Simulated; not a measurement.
Born–Oppenheimer molecular dynamics of a periodic cell of 23 atoms, Na₇Cu₈O₈ (host NaCuO, host structure I4/m, one Na atom removed). It goes on from the last frame of an earlier run, with new velocities.

Method: DFT PBE-D3(BJ), scalar-relativistic, plane waves, PAW. Settings: cutoff 420 eV, k mesh 1x1x2, fermi-dirac smearing 0.05 eV, no spin polarisation.

```
ensemble                      : NVE (velocity Verlet)
time step                     : 1 fs
steps asked                   : 90
starting velocities drawn for : 1560 K
seed                          : 914864
```

Frames 2 fs apart, positions in Å, forces in eV/Å.

Velocities at 30.0 fs (Å/ps):

```
Na -0.66 3.62 -5.48
Na 0.66 -0.29 -8.93
Na -14.54 -1.54 14.03
Cu -0.26 -10.39 -5.42
Cu -2.62 -4.29 -4.19
Cu 1.99 1.71 -0.22
Cu 0.29 -1.30 -2.91
O 14.76 13.71 -0.97
O -5.79 -0.48 -14.16
O 12.97 2.98 12.82
O 23.35 17.37 1.44
Na 3.45 0.24 12.47
Na -6.65 1.80 6.27
Na 0.15 8.24 -11.98
Na 0.78 9.07 1.73
Cu 5.28 2.47 7.03
Cu -4.10 5.47 7.45
Cu -1.26 -8.61 -2.65
Cu -2.63 -1.72 -6.35
O -8.58 15.39 9.04
O 7.62 -16.66 -4.44
O 1.52 14.76 -9.33
O -8.59 -11.26 22.78
```

```xyz
23
Lattice="8.8700 0.0000 0.0000 0.0000 8.8700 0.0000 0.0000 0.0000 4.6700" Properties=species:S:1:pos:R:3:forces:R:3 time_fs=30.0 energy_less_start_eV=-1.548 T=2104
Na 6.118 -0.073 -0.120 -0.12 0.44 0.68
Na 0.115 3.482 0.108 -0.11 -0.26 0.37
Na 2.799 -0.085 -0.344 0.39 0.05 2.42
Cu 3.208 5.882 0.049 0.01 0.03 0.53
Cu 1.083 1.081 2.494 1.56 -1.46 -0.23
Cu 0.962 7.247 2.159 5.48 3.72 0.57
Cu 3.146 3.291 0.083 2.44 -3.07 -0.89
O 2.213 4.517 0.549 -4.42 3.23 0.71
O 0.044 2.426 2.415 -0.98 3.24 -0.03
O 2.294 -0.253 2.421 -0.46 -0.69 -1.83
O 4.288 2.005 0.129 1.86 -2.22 -0.97
Na 1.812 4.601 2.734 -0.27 -0.03 -0.47
Na 4.753 7.150 2.440 -0.49 0.22 -0.16
Na 7.558 4.510 2.474 -1.42 -1.15 0.18
Na 4.110 1.466 2.195 0.24 -0.25 0.74
Cu 7.526 1.359 2.054 -1.36 -0.84 0.53
Cu 5.888 6.024 -0.054 -2.13 2.63 0.23
Cu 5.905 2.987 0.262 -1.60 -1.16 -0.19
Cu 7.667 7.490 1.961 -2.70 0.89 0.59
O 6.274 0.000 2.425 0.83 -0.18 -1.55
O 4.435 7.123 0.233 1.00 1.69 -1.03
O 6.608 4.571 0.187 3.89 -2.66 0.26
O -0.110 6.019 2.089 -1.65 -2.17 -0.46
23
Lattice="8.8700 0.0000 0.0000 0.0000 8.8700 0.0000 0.0000 0.0000 4.6700" Properties=species:S:1:pos:R:3:forces:R:3 time_fs=32.0 energy_less_start_eV=-1.481 T=2080
Na 6.117 -0.066 -0.130 -0.11 0.42 0.83
Na 0.116 3.481 0.091 -0.12 -0.23 0.39
Na 2.770 -0.088 -0.314 0.41 0.02 2.46
Cu 3.207 5.861 0.038 0.69 1.00 0.28
Cu 1.078 1.072 2.485 1.51 -1.25 -0.20
Cu 0.967 7.252 2.158 4.55 2.82 0.55
Cu 3.147 3.287 0.077 2.14 -2.75 -0.71
O 2.237 4.548 0.548 -4.72 1.88 0.94
O 0.031 2.429 2.386 -0.39 3.19 0.03
O 2.319 -0.248 2.445 -0.59 -0.68 -1.99
O 4.337 2.037 0.131 1.09 -2.53 -0.93
Na 1.819 4.602 2.758 -0.33 0.00 -0.64
Na 4.739 7.154 2.452 -0.47 0.28 -0.23
Na 7.557 4.525 2.450 -1.80 -1.62 0.26
Na 4.112 1.484 2.199 0.25 -0.28 0.73
Cu 7.536 1.363 2.068 -1.80 -1.11 0.44
Cu 5.879 6.035 -0.039 -1.78 2.48 0.14
Cu 5.902 2.969 0.257 -0.63 0.04 -0.19
Cu 7.661 7.487 1.949 -2.51 0.84 0.64
O 6.258 0.031 2.442 0.89 -0.29 -1.74
O 4.451 7.091 0.223 0.42 2.12 -0.86
O 6.615 4.597 0.169 3.76 -3.73 0.28
O -0.129 5.994 2.134 -0.46 -0.60 -0.46
23
Lattice="8.8700 0.0000 0.0000 0.0000 8.8700 0.0000 0.0000 0.0000 4.6700" Properties=species:S:1:pos:R:3:forces:R:3 time_fs=34.0 energy_less_start_eV=-1.347 T=2032
Na 6.115 -0.057 -0.139 -0.10 0.41 0.96
Na 0.117 3.480 0.074 -0.15 -0.19 0.40
Na 2.742 -0.091 -0.279 0.38 -0.02 2.38
Cu 3.207 5.841 0.028 1.55 2.12 -0.06
Cu 1.075 1.062 2.477 1.35 -0.92 -0.19
Cu 0.976 7.258 2.158 3.60 1.94 0.56
Cu 3.150 3.282 0.071 1.72 -2.15 -0.40
O 2.250 4.583 0.549 -4.89 0.03 1.13
O 0.018 2.440 2.358 0.26 2.97 0.07
O 2.343 -0.245 2.463 -0.65 -0.64 -2.04
O 4.388 2.062 0.130 -0.10 -2.90 -0.91
Na 1.825 4.602 2.782 -0.41 0.02 -0.80
Na 4.725 7.158 2.464 -0.44 0.33 -0.31
Na 7.553 4.538 2.426 -2.24 -2.16 0.32
Na 4.114 1.502 2.204 0.27 -0.31 0.71
Cu 7.545 1.367 2.083 -2.16 -1.33 0.36
Cu 5.869 6.049 -0.024 -1.01 1.71 0.10
Cu 5.899 2.952 0.251 0.54 1.21 -0.16
Cu 7.653 7.485 1.937 -2.25 0.73 0.71
O 6.244 0.061 2.454 0.91 -0.40 -1.89
O 4.469 7.066 0.211 -0.37 2.60 -0.67
O 6.632 4.614 0.151 3.47 -4.07 0.21
O -0.149 5.968 2.178 0.73 1.04 -0.50
23
Lattice="8.8700 0.0000 0.0000 0.0000 8.8700 0.0000 0.0000 0.0000 4.6700" Properties=species:S:1:pos:R:3:forces:R:3 time_fs=36.0 energy_less_start_eV=-1.116 T=1951
Na 6.113 -0.048 -0.147 -0.08 0.39 1.06
Na 0.118 3.478 0.058 -0.19 -0.15 0.41
Na 2.714 -0.094 -0.241 0.34 -0.06 2.19
Cu 3.208 5.822 0.017 2.44 3.17 -0.42
Cu 1.071 1.052 2.468 1.14 -0.53 -0.19
Cu 0.986 7.266 2.159 2.77 1.23 0.62
Cu 3.154 3.275 0.064 1.31 -1.47 -0.06
O 2.251 4.619 0.553 -5.01 -1.86 1.29
O 0.005 2.458 2.330 0.84 2.61 0.12
O 2.366 -0.243 2.477 -0.68 -0.57 -1.96
O 4.439 2.081 0.127 -1.70 -3.41 -0.92
Na 1.830 4.603 2.804 -0.50 0.03 -0.94
Na 4.709 7.163 2.476 -0.42 0.38 -0.38
Na 7.545 4.547 2.404 -2.67 -2.68 0.34
Na 4.117 1.519 2.210 0.29 -0.32 0.67
Cu 7.553 1.370 2.098 -2.40 -1.47 0.32
Cu 5.859 6.063 -0.009 0.18 0.41 0.09
Cu 5.896 2.935 0.246 1.98 2.40 -0.10
Cu 7.644 7.482 1.925 -1.96 0.59 0.77
O 6.232 0.090 2.461 0.91 -0.52 -1.97
O 4.485 7.046 0.198 -1.32 3.13 -0.48
O 6.657 4.622 0.134 2.98 -3.78 0.11
O -0.167 5.944 2.221 1.75 2.49 -0.55
23
Lattice="8.8700 0.0000 0.0000 0.0000 8.8700 0.0000 0.0000 0.0000 4.6700" Properties=species:S:1:pos:R:3:forces:R:3 time_fs=38.0 energy_less_start_eV=-0.853 T=1860
Na 6.112 -0.039 -0.152 -0.07 0.37 1.11
Na 0.118 3.476 0.042 -0.24 -0.11 0.41
Na 2.687 -0.097 -0.199 0.28 -0.09 1.91
Cu 3.211 5.805 0.006 3.12 3.84 -0.67
Cu 1.069 1.041 2.459 0.92 -0.14 -0.20
Cu 0.998 7.274 2.159 2.11 0.71 0.68
Cu 3.158 3.268 0.057 0.99 -0.87 0.26
O 2.240 4.650 0.560 -4.98 -3.30 1.35
O -0.006 2.482 2.302 1.26 2.13 0.15
O 2.386 -0.242 2.486 -0.68 -0.49 -1.79
O 4.486 2.092 0.122 -3.52 -4.05 -0.97
Na 1.835 4.603 2.824 -0.60 0.04 -1.06
Na 4.694 7.168 2.487 -0.40 0.42 -0.46
Na 7.533 4.552 2.381 -2.95 -3.04 0.30
Na 4.120 1.535 2.218 0.31 -0.34 0.64
Cu 7.559 1.373 2.112 -2.45 -1.47 0.29
Cu 5.848 6.077 0.006 1.60 -1.16 0.09
Cu 5.894 2.920 0.240 3.60 3.62 -0.01
Cu 7.634 7.481 1.914 -1.66 0.45 0.84
O 6.222 0.117 2.464 0.88 -0.64 -2.00
O 4.498 7.034 0.183 -2.31 3.66 -0.31
O 6.689 4.620 0.117 2.33 -3.11 0.01
O -0.181 5.926 2.262 2.45 3.55 -0.57
23
Lattice="8.8700 0.0000 0.0000 0.0000 8.8700 0.0000 0.0000 0.0000 4.6700" Properties=species:S:1:pos:R:3:forces:R:3 time_fs=40.0 energy_less_start_eV=-0.712 T=1811
Na 6.109 -0.028 -0.156 -0.07 0.36 1.12
Na 0.118 3.474 0.027 -0.27 -0.06 0.40
Na 2.661 -0.101 -0.154 0.24 -0.13 1.58
Cu 3.215 5.791 -0.005 3.36 3.91 -0.67
Cu 1.067 1.030 2.450 0.71 0.22 -0.22
Cu 1.012 7.282 2.161 1.59 0.36 0.74
Cu 3.163 3.260 0.051 0.75 -0.38 0.53
O 2.217 4.673 0.571 -4.58 -3.99 1.20
O -0.014 2.511 2.275 1.47 1.54 0.18
O 2.405 -0.243 2.490 -0.68 -0.39 -1.56
O 4.525 2.093 0.115 -5.18 -4.66 -1.03
Na 1.838 4.604 2.843 -0.69 0.04 -1.16
Na 4.677 7.175 2.497 -0.38 0.45 -0.53
Na 7.516 4.551 2.360 -2.97 -3.08 0.22
Na 4.123 1.551 2.227 0.33 -0.35 0.60
Cu 7.564 1.374 2.127 -2.30 -1.33 0.28
Cu 5.839 6.091 0.022 2.93 -2.63 0.10
Cu 5.895 2.907 0.235 5.05 4.69 0.09
Cu 7.623 7.479 1.903 -1.37 0.32 0.91
O 6.215 0.143 2.462 0.83 -0.76 -1.96
O 4.506 7.030 0.167 -3.14 4.08 -0.20
O 6.727 4.611 0.100 1.63 -2.31 -0.05
O -0.189 5.917 2.302 2.74 4.11 -0.56
23
Lattice="8.8700 0.0000 0.0000 0.0000 8.8700 0.0000 0.0000 0.0000 4.6700" Properties=species:S:1:pos:R:3:forces:R:3 time_fs=42.0 energy_less_start_eV=-0.845 T=1858
Na 6.107 -0.017 -0.158 -0.09 0.34 1.08
Na 0.118 3.472 0.013 -0.29 -0.02 0.39
Na 2.635 -0.104 -0.106 0.23 -0.15 1.23
Cu 3.221 5.779 -0.017 3.06 3.39 -0.37
Cu 1.066 1.020 2.441 0.52 0.51 -0.24
Cu 1.026 7.291 2.162 1.20 0.13 0.80
Cu 3.169 3.252 0.044 0.56 -0.01 0.76
O 2.183 4.686 0.584 -3.74 -3.93 0.76
O -0.018 2.544 2.248 1.49 0.88 0.22
O 2.423 -0.244 2.491 -0.69 -0.30 -1.32
O 4.551 2.082 0.105 -6.12 -4.96 -1.08
Na 1.841 4.604 2.860 -0.78 0.04 -1.23
Na 4.660 7.182 2.506 -0.36 0.48 -0.59
Na 7.494 4.545 2.338 -2.69 -2.79 0.14
Na 4.128 1.566 2.236 0.34 -0.36 0.57
Cu 7.567 1.375 2.143 -1.98 -1.04 0.26
Cu 5.831 6.103 0.037 3.82 -3.69 0.14
Cu 5.898 2.897 0.229 5.83 5.35 0.15
Cu 7.611 7.478 1.893 -1.11 0.21 0.98
O 6.209 0.168 2.455 0.77 -0.90 -1.86
O 4.506 7.037 0.151 -3.55 4.21 -0.17
O 6.769 4.596 0.083 0.96 -1.59 -0.08
O -0.191 5.918 2.341 2.62 4.18 -0.54
23
Lattice="8.8700 0.0000 0.0000 0.0000 8.8700 0.0000 0.0000 0.0000 4.6700" Properties=species:S:1:pos:R:3:forces:R:3 time_fs=44.0 energy_less_start_eV=-1.280 T=2010
Na 6.105 -0.006 -0.158 -0.12 0.33 1.00
Na 0.117 3.470 -0.001 -0.30 0.01 0.37
Na 2.609 -0.108 -0.057 0.25 -0.16 0.88
Cu 3.229 5.768 -0.029 2.36 2.54 0.15
Cu 1.065 1.009 2.432 0.37 0.74 -0.26
Cu 1.042 7.300 2.164 0.90 -0.01 0.85
Cu 3.175 3.244 0.038 0.39 0.26 0.95
O 2.140 4.691 0.599 -2.56 -3.39 0.13
O -0.019 2.579 2.221 1.36 0.19 0.28
O 2.439 -0.246 2.489 -0.71 -0.21 -1.07
O 4.562 2.060 0.093 -6.03 -4.71 -1.05
Na 1.842 4.605 2.875 -0.86 0.03 -1.28
Na 4.642 7.189 2.514 -0.35 0.51 -0.65
Na 7.467 4.535 2.317 -2.18 -2.24 0.11
Na 4.133 1.581 2.247 0.35 -0.36 0.54
Cu 7.570 1.375 2.158 -1.55 -0.64 0.22
Cu 5.826 6.113 0.052 4.08 -4.19 0.19
Cu 5.905 2.890 0.224 5.61 5.40 0.14
Cu 7.598 7.476 1.883 -0.89 0.13 1.03
O 6.206 0.190 2.443 0.71 -1.05 -1.72
O 4.497 7.053 0.134 -3.40 3.96 -0.18
O 6.813 4.577 0.066 0.37 -1.01 -0.08
O -0.186 5.928 2.378 2.19 3.87 -0.55
23
Lattice="8.8700 0.0000 0.0000 0.0000 8.8700 0.0000 0.0000 0.0000 4.6700" Properties=species:S:1:pos:R:3:forces:R:3 time_fs=46.0 energy_less_start_eV=-1.883 T=2221
Na 6.103 0.006 -0.156 -0.16 0.32 0.89
Na 0.116 3.468 -0.013 -0.29 0.03 0.34
Na 2.584 -0.112 -0.005 0.30 -0.15 0.54
Cu 3.239 5.760 -0.040 1.53 1.65 0.73
Cu 1.064 0.999 2.422 0.24 0.92 -0.26
Cu 1.057 7.309 2.167 0.68 -0.08 0.89
Cu 3.181 3.236 0.033 0.23 0.45 1.10
O 2.091 4.687 0.614 -1.26 -2.68 -0.55
O -0.017 2.614 2.195 1.15 -0.49 0.37
O 2.453 -0.249 2.484 -0.74 -0.11 -0.85
O 4.559 2.027 0.078 -5.00 -3.92 -0.95
Na 1.841 4.606 2.887 -0.92 0.01 -1.31
Na 4.623 7.198 2.521 -0.34 0.54 -0.71
Na 7.437 4.521 2.296 -1.56 -1.60 0.14
Na 4.138 1.595 2.259 0.34 -0.37 0.50
Cu 7.571 1.374 2.174 -1.07 -0.18 0.15
Cu 5.823 6.121 0.068 3.75 -4.16 0.24
Cu 5.916 2.886 0.218 4.50 4.85 0.05
Cu 7.585 7.475 1.874 -0.69 0.06 1.08
O 6.204 0.209 2.428 0.64 -1.21 -1.55
O 4.481 7.079 0.117 -2.76 3.33 -0.20
O 6.858 4.556 0.049 -0.13 -0.57 -0.06
O -0.176 5.948 2.414 1.59 3.37 -0.61
```

Of the whole run (90 fs, mean temperature of the second half 1918 K): The conserved energy stayed within 0.28 meV per atom of its start (net change -0.0021 meV per atom), so the integration is sound. A run of 0.09 ps of so small a system gives no equilibrium averages. Limits of this set-up: coarse k mesh, odd electron count without spin.

The run took 12 min on 1 thread of Arm Neoverse V1 (shared host), peak memory 0.75 GiB.
